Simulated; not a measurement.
Run this with the program through its Python package and show what comes out.

The script, `bde_c2h3clse.py`:
```python
# -*- coding: utf-8 -*-
'''X-H bond energies of C2H3ClSe without relaxation.'''

import dft


def energy_of(molecule, charge=0, unpaired=0):
    calc = (
        molecule.calculation()
        .basis(gaussian='def2-SVPD')
        .functional('b3lyp', dispersion='d3bj')
    )
    if charge:
        calc = calc.charge(charge)
    if unpaired:
        calc = calc.spin('collinear', total=unpaired)
    return calc.run(threads=1).report['free_energy_ev']

GEOMETRY = '''
C     0.16930    0.14120    1.04800
C    -0.25400    0.31720   -0.23780
Cl   -1.88240    0.92770   -0.64890
Se    1.03260   -0.13850   -1.65800
H     1.11020   -0.19600    1.26800
H    -0.55970    0.46570    1.83830
H     0.44530   -1.58530   -1.65520
'''

def without(molecule, index):
    rest = dft.Crystal.molecule()
    for i, site in enumerate(molecule.cartesian_sites):
        if i != index:
            rest = rest.atom(site.symbol, site.position_ang)
    return rest

mol = dft.Crystal.molecule()
for line in GEOMETRY.strip().splitlines():
    symbol, *xyz = line.split()
    mol = mol.atom(symbol, [float(v) for v in xyz])

whole = energy_of(mol, 0)
hydrogen = energy_of(dft.Crystal.molecule().atom('H', (0, 0, 0)), 0, 1)
print(f'E(molecule) = {whole:.5f} eV, E(H) = {hydrogen:.5f} eV')
for index in [5, 6]:
    radical = energy_of(without(mol, index), 0, 1)
    print(f'H{index}: homolysis {96.485332 * (radical + hydrogen - whole):.1f} kJ/mol')
```

```console
$ python bde_c2h3clse.py
E(molecule) = -79982.49681 eV, E(H) = -13.63995 eV
H5: homolysis 489.5 kJ/mol
H6: homolysis 312.8 kJ/mol
```

Total energies depend on the basis set; only differences at equal settings carry meaning. The geometry is a force-field or estimated start, not a minimum of this method, and the basis set is short of its limit. All parts are taken at fixed geometry, without zero-point energy. b3lyp holds the VWN-RPA fit, as in Gaussian; the form of ORCA and Turbomole is b3lyp5. The spin-orbit lowering of heavy atoms is left out. Timing: 59 s on 1 thread of Arm Neoverse N1 (shared host), peak memory 0.47 GiB.
